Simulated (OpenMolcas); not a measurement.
# SiSbH5 (SbH2(SiH3)): CCSD(T)/ANO-R1 (DKH4), part 2 of 2

OpenMolcas 26.06. Earlier steps stand in the parts before.

### Step 3. The doublet cation, same level

geom.xyz

```xyz
7

Sb     0.597850     1.098380     1.155690
H      1.971330     1.047760     0.168440
H     -0.060380     2.246590     0.101670
Si    -0.451710    -0.784440    -0.176280
H     -0.495060    -0.611890    -1.626310
H     -1.828920    -0.967870     0.281020
H      0.266890    -2.028520     0.095770
```

calc.inp

```
* H5SbSi CCSD(T)
&GATEWAY
Coord=geom.xyz
Basis=ANO-R1
Group=NoSym
&SEWARD
Relativistic=R04O02
Expert
&SCF
UHF
Charge=1
Spin=2
PrOrbitals=1 2
&RASSCF
FileOrb=$Project.UnaOrb
Spin=2
Nactel=1 0 0
Inactive=34
Ras2=1
OutOrbitals=Canonical
OrbListing=Nothing
&MOTRA
JobIph
Frozen=23
&CCSDT
CCT
Triples=3
Iterations=50
Extrapolation=5 4
```

Started as:

```
$ export MOLCAS_MEM=1860
$ pymolcas calc.inp > calc.log
```

Log:

```text
--- Start Module: gateway ---

                                              &GATEWAY

                       available to each process: 1.9 GB of memory, 1 thread

++    Symmetry information:
      ---------------------

                    Character Table for C1

                             E
                    a        1  x, y, xy, Rz, z, xz, Ry, yz, Rx, I
--

++    Basis set information:
      ----------------------

      Basis set label: SB.ANO-R...6S5P3D1F.

      Electronic valence basis set:
      ------------------
      Associated Effective Charge  51.000000 au
      Associated Actual Charge     51.000000 au
      Nuclear Model: Finite nucleus - Gaussian distribution
        Gaussian exponent, Xi/bohr**(-2):  1.89752E+08

      Shell  nPrim  nBasis  Cartesian Spherical Contaminant
         s      23       6        X
         p      18       5        X
         d      12       3                 X
         f       6       1                 X

      Basis set label: H.ANO-R...2S1P.

      Electronic valence basis set:
      ------------------
      Associated Effective Charge   1.000000 au
      Associated Actual Charge      1.000000 au
      Nuclear Model: Finite nucleus - Gaussian distribution
        Gaussian exponent, Xi/bohr**(-2):  2.12482E+09

      Shell  nPrim  nBasis  Cartesian Spherical Contaminant
         s       7       2        X
         p       4       1        X

      Basis set label: SI.ANO-R...4S3P1D.

      Electronic valence basis set:
      ------------------
      Associated Effective Charge  14.000000 au
      Associated Actual Charge     14.000000 au
      Nuclear Model: Finite nucleus - Gaussian distribution
        Gaussian exponent, Xi/bohr**(-2):  4.34677E+08

      Shell  nPrim  nBasis  Cartesian Spherical Contaminant
         s      16       4        X
         p      11       3        X
         d       7       1                 X

      Basis set label: H.ANO-R...2S1P.

      Electronic valence basis set:
      ------------------
      Associated Effective Charge   1.000000 au
      Associated Actual Charge      1.000000 au
      Nuclear Model: Finite nucleus - Gaussian distribution
        Gaussian exponent, Xi/bohr**(-2):  2.12482E+09

      Shell  nPrim  nBasis  Cartesian Spherical Contaminant
         s       7       2        X
         p       4       1        X
--

++    Molecular structure info:
      -------------------------

                    ************************************************
                    **** Cartesian Coordinates / bohr, angstrom ****
                    ************************************************

     Center  Label                x              y              z                     x              y              z
        1      SB1              1.129773       2.075637       2.183938              0.597850       1.098380       1.155690
        2      H2               3.725274       1.979979       0.318305              1.971330       1.047760       0.168440
        3      H3              -0.114102       4.245440       0.192128             -0.060380       2.246590       0.101670
        4      SI4             -0.853608      -1.482377      -0.333121             -0.451710      -0.784440      -0.176280
        5      H5              -0.935528      -1.156305      -3.073280             -0.495060      -0.611890      -1.626310
        6      H6              -3.456158      -1.829009       0.531051             -1.828920      -0.967870       0.281020
        7      H7               0.504349      -3.833347       0.180979              0.266890      -2.028520       0.095770

                    ***************************************
                    *    InterNuclear Distances / bohr    *
                    ***************************************

               1 SB1           2 H2            3 H3            4 SI4           5 H5            6 H6
    1 SB1      0.000000
    2 H2       3.197868        0.000000
    3 H3       3.197275        4.459712        0.000000
    4 SI4      4.788408        5.777407        5.799193        0.000000
    5 H5       6.507631        6.562180        6.365256        2.760708        0.000000
    6 H6       6.245723        8.131827        6.941408        2.764093        4.449417        0.000000
    7 H7       6.270494        6.647404        8.102432        2.763224        4.453090        4.452588

               7 H7
    7 H7       0.000000

                    *******************************************
                    *    InterNuclear Distances / angstrom    *
                    *******************************************

               1 SB1           2 H2            3 H3            4 SI4           5 H5            6 H6
    1 SB1      0.000000
    2 H2       1.692239        0.000000
    3 H3       1.691925        2.359978        0.000000
    4 SI4      2.533916        3.057272        3.068801        0.000000
    5 H5       3.443690        3.472556        3.368348        1.460904        0.000000
    6 H6       3.305094        4.303178        3.673235        1.462695        2.354530        0.000000
    7 H7       3.318203        3.517655        4.287622        1.462235        2.356474        2.356208

               7 H7
    7 H7       0.000000

                    **************************************
                    *    Valence Bond Angles / degree    *
                    **************************************
                          Atom centers                 Phi
                      5 H5       4 SI4      6 H6       107.29
                      5 H5       4 SI4      7 H7       107.44
                      6 H6       4 SI4      7 H7       107.33
--

[... 11 lines left out ...]
 ###    WARNING:  EXPERT option is ON!                                       ###
[... 54 lines left out ...]
      Nuclear repulsion energy =  226.93372286
[... 41 lines left out ...]
++ Convergence information
                               UHF SCF        iterations: Energy and convergence statistics
[... 31 lines left out ...]
       Convergence after  22 Iterations
[... 3 lines left out ...]
 *                                             SCF/KS-DFT Program, Final results                                             *
 *                                                       Final Results                                                       *
[... 227 lines left out ...]
      Title: Natural orbitals
[... 107 lines left out ...]
      Dipole Moment (debye):
[... 39 lines left out ...]
      Nuclear repulsion energy =  226.93372286
[... 59 lines left out ...]
      Title:UHF natural orbitals
[... 7 lines left out ...]
                                         RASSCF iterations: Energy and convergence statistics
[... 10 lines left out ...]
      Convergence after 12 iterations
[... 7 lines left out ...]
      Note: transformation to natural orbitals
[... 2 lines left out ...]
      printout of CI-coefficients larger than  0.05 for root  1
      energy=   -6769.703763
      conf/sym  1     Coeff  Weight
[... 2 lines left out ...]
      Natural orbitals and occupation numbers for root  1
[... 3 lines left out ...]
      *                                                    Final results                                                     *
[... 2 lines left out ...]
++    Final optimization conditions:
[... 3 lines left out ...]
      RASSCF energy for state  1                  -6769.70376274
[... 9 lines left out ...]
      Final state energy(ies):
[... 2 lines left out ...]
::    RASSCF root number  1 Total energy:  -6769.70376274
      Von Neumann Entropy (Root   1) =  0.50000
[... 28 lines left out ...]
      Dipole Moment (debye):
[... 92 lines left out ...]
      Natural orbitals for root   1 are written to the RASORB.1 file
      Spin density orbitals for root   1 are written to the SPDORB.1 file
[... 10 lines left out ...]
      *** WARNING: Default frozen orbitals is overwritten by user input.
[... 19 lines left out ...]
      Nuclear repulsion energy =  226.93372286
[... 36 lines left out ...]
      Wave function specifications from previous RASSCF:
      --------------------------------------------------

      Number of closed shell electrons          68
      Number of electrons in active shells       1
      Max number of holes in RAS1 space          0
      Max number of electrons in RAS3 space      0
      Number of inactive orbitals               34
      Number of active orbitals                  1
      Number of secondary orbitals              51
      Spin quantum number                      0.5
      State symmetry                             1
      Number of configuration state fnc.         1
      Number of root(s) available                1
      CI root used                               1
      This is a high spin open shell RHF reference function

      Orbital specifications from previous RASSCF:
      --------------------------------------------

      Symmetry species                           1
      Frozen orbitals                            0
      Inactive orbitals                         34
      Active orbitals                            1
      Secondary orbitals                        51
      Deleted orbitals                           0
      Number of basis functions                 86

      SCF energy:  -6769.70376274
      -----------

      Required WRK size-sum :              1512403

      Wave function specifications:
      -----------------------------

      Spin mutiplicity                           2
      State symmetry                             1

      Orbital specifications:
      -----------------------

      Symmetry species                           1
      Total no. of orbitals                     63
      No. of occupied orbitals with alpha spin  12
      No. of occupied orbitals with beta spin   11
      No. of virtual orbitals with alpha spin   51
      No. of virtual orbitals with beta spin    52

      Methods and options:
      --------------------

      Max no. of iterations                  50
      Type of denominators                  diagonal Fock matrix elements
      energy convergence criterium                0.00000010000000

 DIIS EXTRAPOLATION USED     : YES
 FIRST ITERATION OF EXT.     :  5
 EXTRAPOLATION CYCLE         :  4

 SPIN ADAPTATION             : NONE
 RST. INF. WILL BE SAVED IN  : RSTART
 PREFERENCE MATRIX MULT.     : NORMAL
 DENOMINATOR SHIFT FOR OCC.  :      0.00000
 DENOMINATOR SHIFT FOR VIRT. :      0.00000
 LEVEL OF OUTPUT PRINTING    : MINIMAL
 INPUT/OUTPUT HANDLING       : Standard SQ
 MATRIX OPERATIONS           : ESSL

  nProcs, myRank                    1                    0
  Basic Work space requirements    :              2501409
  Max Size            232498275
  Final Work space requirements    :              2890371
  Allocation of work space   : Done

      Iteration       Total enegy      Corr. energy      Difference
          1        -6770.24017497      -0.53641222      -0.53641222
          2        -6770.23377083      -0.53000808       0.00640414
          3        -6770.24842648      -0.54466374      -0.01465566
[... 14 lines of this table left out ...]
         18        -6770.25261841      -0.54885566      -0.00000001
      Convergence after                    19  Iterations

      Total energy (diff) :   -6770.25261841      -0.00000001
      Correlation energy  :        -0.5488556635645
      Reference energy    :     -6769.7037627434875
      E1aa   contribution :      -0.00134247
      E1bb   contribution :      -0.00071659
      E2aaaa contribution :      -0.08210950
      E2bbbb contribution :      -0.07257193
      E2abab contribution :      -0.39211517

 Five largest amplitudes of :T1aa
  SYMA   SYMB   SYMI   SYMJ     A      B      I      J     VALUE
    1      0      1      0      1      0      8      0     0.0276184931
    1      0      1      0      3      0     12      0     0.0227429180
    1      0      1      0      2      0      6      0     0.0170923775
    1      0      1      0      7      0     12      0    -0.0146051853
    1      0      1      0      7      0     11      0    -0.0142250258
 Euclidian norm is :     0.0695548410

 Five largest amplitudes of :T1bb
  SYMA   SYMB   SYMI   SYMJ     A      B      I      J     VALUE
    1      0      1      0      1      0     11      0    -0.0765956887
    1      0      1      0      1      0      9      0    -0.0469946561
    1      0      1      0      1      0      6      0    -0.0279984112
    1      0      1      0      1      0      7      0    -0.0270715529
    1      0      1      0      4      0      9      0    -0.0121686220
 Euclidian norm is :     0.1091292009

 Five largest amplitudes of :T2aaaa
  SYMA   SYMB   SYMI   SYMJ     A      B      I      J     VALUE
    1      1      1      1     41     40      5      4     0.0137070896
    1      1      1      1     43     40      5      3    -0.0120397248
    1      1      1      1     42     41      4      1     0.0117015415
    1      1      1      1     15      1     12      8     0.0108966916
    1      1      1      1     10      5     10      9     0.0108146703
 Euclidian norm is :     0.1370950971

 Five largest amplitudes of :T2bbbb
  SYMA   SYMB   SYMI   SYMJ     A      B      I      J     VALUE
    1      1      1      1     42     41      5      4     0.0137057644
    1      1      1      1      4      1     11      7    -0.0120515606
    1      1      1      1     44     41      5      3    -0.0120512295
    1      1      1      1     43     42      4      1     0.0117109054
    1      1      1      1     11      6     10      9     0.0111648827
 Euclidian norm is :     0.1236478745

 Five largest amplitudes of :T2abab
  SYMA   SYMB   SYMI   SYMJ     A      B      I      J     VALUE
    1      1      1      1      1      2      8      8    -0.0449624623
    1      1      1      1      1      2     11     11    -0.0343853630
    1      1      1      1      6      7      9      9    -0.0299049295
    1      1      1      1      5      6     10     10    -0.0284845462
    1      1      1      1      3      4     11     11    -0.0271737008
 Euclidian norm is :     0.3968680923

      Happy Landing!

  **********************************
   Triples Contribution Calculation
  **********************************

 NORB  63
 NOA   12
 NOB   11
 NVA   51
 NVB   52

 NUMBER OF IRREPS             :  1
 MULTIPLICITY                 :  2
 OVERALL SYMMETRY STATE       :  1
 METHOD                       : CCSD+T(CCSD)+<T3(1)WT1>+<T3(1)UT2> = CCSD(T)
 TYPE OF DENOMINATOR          : DIAGONAL
 SPIN ADAPTATION             : NONE
 CCSD RESULTS LOAD FROM FILE : RSTART
 PREFERENCE MATRIX MULT.     : NORMAL
 DENOMINATOR SHIFT FOR OCC.  :  0.00000E+00
 DENOMINATOR SHIFT FOR VIRT. :  0.00000E+00
 LEVEL OF OUTPUT PRINTING    : MINIMAL
 INPUT/OUTPUT HANDLING       : Standard SQ
 MATRIX HANDLING             : ESSL
 IJ CYCLE SEGMENTED          : NO

  Work space requirements :              1900918
  Allocation of work space : Done
       CCSD     =     -6770.2526184070512
       T3 corr. =        -0.0090365747841
       CCSD + T3=     -6770.2616549818358
  T3 energy decomposition into spin parts
  Eaaa =  -2.4116237181715799E-004
  Eaab =  -4.6094373953155330E-003
  Eabb =  -4.0095063400782350E-003
  Ebbb =  -1.7646867690671467E-004

      Happy Landing!

--- Stop Module: ccsdt /rc=_RC_ALL_IS_WELL_ ---
--- Module ccsdt spent 17 seconds ---

.##################.
.# Happy landing! #.
.##################.

    Timing: Wall=43.07 User=38.00 System=3.98
```

Run time: 44 s. Hardware: 1 thread of Arm Neoverse V2, shared host; peak memory 0.52 GiB.

### Step 4. Results

This closing draws on all 2 parts.

At CCSD(T)/ANO-R1 (DKH4), 23 core orbitals frozen:

```
                                                    quantity           value
                                singlet SiSbH5: total energy  -6770.60277 Eh
          singlet SiSbH5: dipole moment (mean-field density)          0.11 D
         singlet SiSbH5: HOMO energy (Hartree–Fock orbitals)        -9.51 eV
         singlet SiSbH5: LUMO energy (Hartree–Fock orbitals)         2.21 eV
       singlet SiSbH5: HOMO–LUMO gap (Hartree–Fock orbitals)        11.72 eV
singlet SiSbH5: correlation energy (23 core orbitals frozen)      -579.5 mEh
                              singlet SiSbH5: (T) correction       -9.67 mEh
                                doublet cation: total energy  -6770.26165 Eh
                              doublet cation: (T) correction       -9.04 mEh
          vertical ionisation energy (to the doublet cation)        9.282 eV
```

The vertical ionisation energy comes to 9.28 eV (896 kJ/mol). The triples (singlet SiSbH5) make up 1.7 % of the correlation energy.
